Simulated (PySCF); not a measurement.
# C5H6F3P: runs on many settings

Aim: see how C5H6F3P (`C#CCP(C)C(F)(F)F`) answers to the choice of functional, basis, grid and SCF options.

Programs: PySCF 2.14.0, with density-fitted response routines of our own. Each step states its level of theory. These are calculated values for one molecule, in the gas phase or a continuum, unless marked as measured. Atoms count from 0, in the outputs and in this text.

## 1. Starting geometry

15 atoms, charge 0, multiplicity 1; geometry from: GFN2-xTB.

Bonds of the start (Å): C0–C1 1.20, C1–C2 1.44, C2–P3 1.87, P3–C4 1.84, P3–C5 1.89, C5–F6 1.34, C5–F7 1.34, C5–F8 1.35, C0–H9 1.05, C2–H10 1.10, C2–H11 1.10, C4–H12 1.09, C4–H13 1.09, C4–H14 1.09.

## 2. TDDFT and polarisability: B97-2/def2-SVPD in dichloromethane

Job settings and geometry (Å):

```
{"job": {"kind": "uv", "xc": "B97-2", "basis": "def2-SVPD", "solvent": "dichloromethane", "nstates": 6, "ntriplets": 5, "tda": false, "scf": {"guess": "vsap"}}, "charge": 0, "multiplicity": 1}
C      3.192841    -0.244654     0.033534
C      2.063221    -0.540291    -0.229265
C      0.688584    -0.870014    -0.524649
P     -0.297523     0.706585    -0.705957
C     -0.368925     1.218066     1.063399
C     -1.978304    -0.166302    -0.724065
F     -2.144221    -0.864239    -1.857154
F     -2.981885     0.717956    -0.650942
F     -2.163507    -1.037253     0.286241
H      4.191044    -0.008808     0.252004
H      0.270882    -1.487787     0.278179
H      0.636065    -1.418231    -1.471322
H     -1.078922     2.037079     1.171893
H     -0.655038     0.390971     1.713381
H      0.621276     1.574913     1.342809
```

With the program's defaults for keys left out, this is: TDDFT B97-2/def2-SVPD, vertical, IEF-PCM dichloromethane (non-equilibrium linear response), core orbitals frozen in the response.

Run with:

```sh
$ OMP_NUM_THREADS=1 python probes_run.py task.json out
```

One launch serves the whole session: the jobs run in the order shown.

The program printed:

```text
final grid: 135016 points
cycle   1  E = -832.1154311644  dE =  9.587e-01  |g| = 2.779e+00  |ddm| = 1.051e+01
cycle   2  E = -826.4407096499  dE =  5.675e+00  |g| = 5.279e+00  |ddm| = 2.174e+01
cycle   3  E = -834.2614687028  dE = -7.821e+00  |g| = 6.683e-01  |ddm| = 2.098e+01
cycle   4  E = -834.2597863080  dE =  1.682e-03  |g| = 6.733e-01  |ddm| = 2.092e+00
cycle   5  E = -834.3776675832  dE = -1.179e-01  |g| = 1.007e-01  |ddm| = 1.062e+00
cycle   6  E = -834.3794192200  dE = -1.752e-03  |g| = 3.911e-02  |ddm| = 2.081e-01
cycle   7  E = -834.3797639833  dE = -3.448e-04  |g| = 9.589e-03  |ddm| = 6.175e-02
cycle   8  E = -834.3797847410  dE = -2.076e-05  |g| = 2.509e-03  |ddm| = 2.347e-02
cycle   9  E = -834.3797862808  dE = -1.540e-06  |g| = 4.899e-04  |ddm| = 5.610e-03
cycle  10  E = -834.3797863238  dE = -4.300e-08  |g| = 1.793e-04  |ddm| = 9.363e-04
cycle  11  E = -834.3797863291  dE = -5.306e-09  |g| = 4.914e-05  |ddm| = 2.703e-04
cycle  12  E = -834.3797863295  dE = -4.609e-10  |g| = 1.289e-05  |ddm| = 9.286e-05
converged SCF energy = -834.3797863295

Static polarisability (au): isotropic 110.744, principal 92.648 103.472 136.112

Singlet excitations
state   eV       nm        f      main configurations
  1   6.4942    190.9   0.02603   H->L 0.83
  2   6.5770    188.5   0.07321   H->L+1 0.57, H-2->L+1 0.13, H-1->L+1 0.10
  3   6.6845    185.5   0.07841   H-1->L+1 0.25, H->L+1 0.20, H-1->L 0.14
  4   6.8297    181.5   0.01209   H->L+2 0.19, H-1->L+1 0.16, H-1->L 0.13
  5   6.9138    179.3   0.01219   H-2->L+1 0.33, H-1->L 0.32, H->L+1 0.11
  6   7.0739    175.3   0.00233   H-1->L 0.31, H-1->L+1 0.13, H-1->L+2 0.12

Triplet excitations (Tamm-Dancoff, eV): 5.4456 5.5593 5.9031 6.1364 6.1725
```

Wall time 44 s (1 thread of Intel Xeon 6975P-C, shared host); peak memory 1 GiB.

Frontier orbitals and where they lie:

```
orbital     eV                       atoms
 HOMO−3  -9.65   C4 23 %, P3 22 %, C5 14 %
 HOMO−2  -7.94   C0 36 %, C1 36 %, P3 10 %
 HOMO−1  -7.80    C0 37 %, C1 34 %, C2 8 %
   HOMO  -7.30    P3 51 %, C2 11 %, C4 8 %
   LUMO   0.17    P3 37 %, C5 10 %, C2 9 %
 LUMO+1   0.33   P3 28 %, C0 16 %, C1 14 %
 LUMO+2   0.83  C1 16 %, C0 14 %, H11 13 %
```

With each of the 6 states as a Gaussian band of 0.4 eV half-width at 1/e, the curve within the window shown has maxima at 187 nm (ε 7,700) L/(mol cm). Beyond the last state computed it falls off for lack of states. The curve at chosen wavelengths:

(nm, ε (L/mol/cm)): (168, 489), (170, 885), (171, 1155), (173, 1859), (175, 2778), (176, 3307), (178, 4447), (180, 5594), (181, 6123), (183, 7003), (185, 7542), (186, 7660), (188, 7579), (190, 7112), (192, 6346), (193, 5887), (195, 4895), (197, 3896), (198, 3422), (200, 2562), (202, 1847), (203, 1547), (205, 1058), (207, 700), (208, 563), (210, 356)

Further results of this job:

```
           property  computed
  dipole moment (D)      2.48
polarisability (Å³)     16.41
 HOMO–LUMO gap (eV)      7.47
      −ε(HOMO) (eV)      7.30
```

## 3. Nuclear shieldings: HSE06/pcseg-1

The job, as its differences from that of step 2:

```diff
@@ -1,2 +1,2 @@
-{"job": {"kind": "uv", "xc": "B97-2", "basis": "def2-SVPD", "solvent": "dichloromethane", "nstates": 6, "ntriplets": 5, "tda": false, "scf": {"guess": "vsap"}}, "charge": 0, "multiplicity": 1}
+{"job": {"kind": "nmr", "xc": "HSE06", "basis": "pcseg-1", "pop": true}, "charge": 0, "multiplicity": 1}
 C      3.192841    -0.244654     0.033534
```

Level: GIAO HSE06/pcseg-1 NMR shielding, non-relativistic, gas phase.

The program printed:

```text
coarse grid: 14032 points
cycle   1  E = -834.0395466021  dE =  1.232e+00  |g| = 8.236e-01  |ddm| = 4.331e+00
cycle   2  E = -833.8736547108  dE =  1.659e-01  |g| = 1.272e+00  |ddm| = 1.504e+00
cycle   3  E = -834.1730300525  dE = -2.994e-01  |g| = 8.148e-02  |ddm| = 9.596e-01
cycle   4  E = -834.1740626407  dE = -1.033e-03  |g| = 5.018e-02  |ddm| = 1.291e-01
cycle   5  E = -834.1745285537  dE = -4.659e-04  |g| = 2.785e-02  |ddm| = 6.105e-02
cycle   6  E = -834.1747228733  dE = -1.943e-04  |g| = 4.500e-03  |ddm| = 2.802e-02
cycle   7  E = -834.1747285953  dE = -5.722e-06  |g| = 1.011e-03  |ddm| = 6.238e-03
final grid: 135016 points
cycle   8  E = -834.2566943183  dE = -4.031e-05  |g| = 1.341e-02  |ddm| = 6.208e-02
cycle   9  E = -834.2566630411  dE =  3.128e-05  |g| = 1.883e-02  |ddm| = 2.281e-02
cycle  10  E = -834.2567236988  dE = -6.066e-05  |g| = 1.190e-03  |ddm| = 1.335e-02
cycle  11  E = -834.2567245358  dE = -8.370e-07  |g| = 5.123e-04  |ddm| = 1.504e-03
cycle  12  E = -834.2567245733  dE = -3.753e-08  |g| = 1.888e-04  |ddm| = 5.510e-04
cycle  13  E = -834.2567245817  dE = -8.414e-09  |g| = 3.972e-05  |ddm| = 2.162e-04
cycle  14  E = -834.2567245821  dE = -4.368e-10  |g| = 7.499e-06  |ddm| = 6.365e-05
converged SCF energy = -834.2567245821

GIAO shielding tensors (ppm)
atom      isotropic    diamagn.    paramagn.     s11        s22        s33       span
  0 C      123.184     268.212    -145.028     55.519     57.621    256.411    200.892
  1 C      116.826     250.490    -133.663     26.982     28.911    294.585    267.603
  2 C      175.843     255.541     -79.698    162.356    179.857    185.315     22.958
  3 P      345.446     966.188    -620.743    246.040    351.533    438.765    192.725
  4 C      185.791     253.662     -67.871    174.238    181.389    201.745     27.507
  5 C       50.918     249.817    -198.900     41.691     48.050     63.013     21.321
  6 F      258.035     473.327    -215.292    170.424    266.143    337.538    167.114
  7 F      259.014     472.336    -213.323    171.843    267.951    337.247    165.404
  8 F      267.870     476.295    -208.425    183.361    278.773    341.477    158.117
  9 H       30.333      34.611      -4.278     24.869     25.130     40.999     16.130
 10 H       29.021      30.366      -1.345     23.359     30.188     33.516     10.157
 11 H       28.930      27.778       1.151     22.724     29.104     34.961     12.237
 12 H       30.276      29.682       0.594     25.559     27.471     37.799     12.240
 13 H       30.235      31.328      -1.093     26.031     28.949     35.725      9.693
 14 H       30.069      30.781      -0.712     24.914     28.499     36.794     11.880
```

It took 32 s on 1 thread of Intel Xeon 6975P-C, shared host; peak memory 0.84 GiB.

Shifts follow as δ = σ(reference) − σ, with reference shieldings (ppm) from runs at the same level and on the same kind of geometry: 1H TMS 31.87, 13C TMS 196.4, 19F CFCl3 180.2, 31P PH3 604.4. The references are single molecules in the gas phase, so shifts against H2O, NH3, PH3, H3PO4 or CFCl3 are not on the usual liquid scales and can be off by tens of ppm. Atoms listed in one row are averaged.

```
        atoms                                    environment  σ (ppm)  δ (ppm)
           C5                                     CF3 carbon     50.9    145.5
           C1                                  alkyne carbon    116.8     79.5
           C0                         terminal alkyne carbon    123.2     73.2
           C2                propargylic sp3 CH2 bonded to P    175.8     20.5
           C4                      methyl carbon bonded to P    185.8     10.6
     H10, H11  hydrogen on a propargylic sp3 CH2 bonded to P    28.98     2.90
H12, H13, H14        hydrogen on a methyl carbon bonded to P    30.19     1.68
           H9           hydrogen on a terminal alkyne carbon    30.33     1.54
           P3                       phosphorus bonded to 3 C    345.4    259.0
   F6, F7, F8                        fluorine of a CF3 group    261.6    -81.4
```

The run also stored atomic charges by several schemes (e):

```
     atoms  Mulliken    IAO  Hirshfeld  ESP fit
        C0     -0.47  -0.25      -0.12    -0.45
        C1      0.25  -0.03      -0.04     0.06
        C2     -0.33  -0.45      -0.10    -0.19
        P3      0.31   0.51       0.15    -0.06
        C4     -0.48  -0.61      -0.17    -0.35
        C5      0.67   0.62       0.21     0.30
F6, F7, F8     -0.28  -0.28      -0.09    -0.12
```

Mayer bond orders: C0–C1 2.52, C1–C2 1.09, C2–P3 0.92, P3–C4 0.97, P3–C5 0.91, C5–F6 0.96, C5–F7 0.97, C5–F8 0.94.

## 4. Shielding tensors: BP86/pcSseg-1

The job, as its differences from that of step 3:

```diff
@@ -1,2 +1,2 @@
-{"job": {"kind": "nmr", "xc": "HSE06", "basis": "pcseg-1", "pop": true}, "charge": 0, "multiplicity": 1}
+{"job": {"kind": "nmr", "xc": "BP86", "basis": "pcSseg-1", "pop": false}, "charge": 0, "multiplicity": 1}
 C      3.192841    -0.244654     0.033534
```

Method: GIAO BP86/pcSseg-1 NMR shielding, non-relativistic, gas phase.

The program printed:

```text
coarse grid: 14032 points
cycle   1  E = -834.6515392098  dE =  1.127e+00  |g| = 1.003e+00  |ddm| = 3.797e+00
cycle   2  E = -834.2032903200  dE =  4.482e-01  |g| = 1.889e+00  |ddm| = 1.854e+00
cycle   3  E = -834.8332613617  dE = -6.300e-01  |g| = 1.730e-01  |ddm| = 1.311e+00
cycle   4  E = -834.8392652760  dE = -6.004e-03  |g| = 8.508e-02  |ddm| = 2.518e-01
cycle   5  E = -834.8400367331  dE = -7.715e-04  |g| = 6.431e-02  |ddm| = 9.825e-02
cycle   6  E = -834.8410438894  dE = -1.007e-03  |g| = 1.181e-02  |ddm| = 5.385e-02
cycle   7  E = -834.8410806960  dE = -3.681e-05  |g| = 2.802e-03  |ddm| = 1.486e-02
cycle   8  E = -834.8410823747  dE = -1.679e-06  |g| = 6.105e-04  |ddm| = 3.271e-03
final grid: 135016 points
cycle   9  E = -834.9417115000  dE = -7.128e-05  |g| = 4.582e-03  |ddm| = 6.661e-02
cycle  10  E = -834.9417055547  dE =  5.945e-06  |g| = 6.624e-03  |ddm| = 8.805e-03
cycle  11  E = -834.9417158033  dE = -1.025e-05  |g| = 1.384e-03  |ddm| = 5.775e-03
cycle  12  E = -834.9417160968  dE = -2.935e-07  |g| = 8.788e-04  |ddm| = 1.736e-03
cycle  13  E = -834.9417162563  dE = -1.595e-07  |g| = 2.135e-04  |ddm| = 7.362e-04
cycle  14  E = -834.9417162664  dE = -1.006e-08  |g| = 5.865e-05  |ddm| = 2.140e-04
cycle  15  E = -834.9417162669  dE = -5.844e-10  |g| = 1.318e-05  |ddm| = 5.417e-05
converged SCF energy = -834.9417162669

GIAO shielding tensors (ppm)
atom      isotropic    diamagn.    paramagn.     s11        s22        s33       span
  0 C      107.791     257.687    -149.896     33.534     35.286    254.553    221.019
  1 C      101.425     256.916    -155.491      4.696      7.205    292.374    287.678
  2 C      161.136     256.175     -95.039    146.949    165.521    170.939     23.990
  3 P      328.051     966.219    -638.168    236.787    334.906    412.458    175.670
  4 C      170.823     253.703     -82.880    158.501    166.301    187.666     29.165
  5 C       34.482     251.508    -217.026     26.290     32.077     45.078     18.788
  6 F      230.015     474.020    -244.005    144.619    233.933    311.494    166.875
  7 F      229.936     472.871    -242.935    145.601    233.737    310.469    164.868
  8 F      240.389     476.801    -236.412    157.396    248.075    315.697    158.302
  9 H       30.336      34.428      -4.092     24.928     25.186     40.894     15.966
 10 H       28.810      30.728      -1.917     23.397     30.016     33.018      9.622
 11 H       28.742      27.792       0.950     22.786     29.156     34.284     11.498
 12 H       30.241      29.683       0.558     25.797     27.583     37.344     11.547
 13 H       30.146      31.573      -1.428     26.243     28.959     35.236      8.993
 14 H       30.005      30.862      -0.857     25.096     28.582     36.335     11.239
```

Wall time 28 s (1 thread of Intel Xeon 6975P-C, shared host); peak memory 0.72 GiB.

This run: δ C5 147.8, C1 80.9, C0 74.5, C2 21.2, H10 2.93, H12 1.58 ppm (means over like atoms).

(Continued in part 2 of 2.)
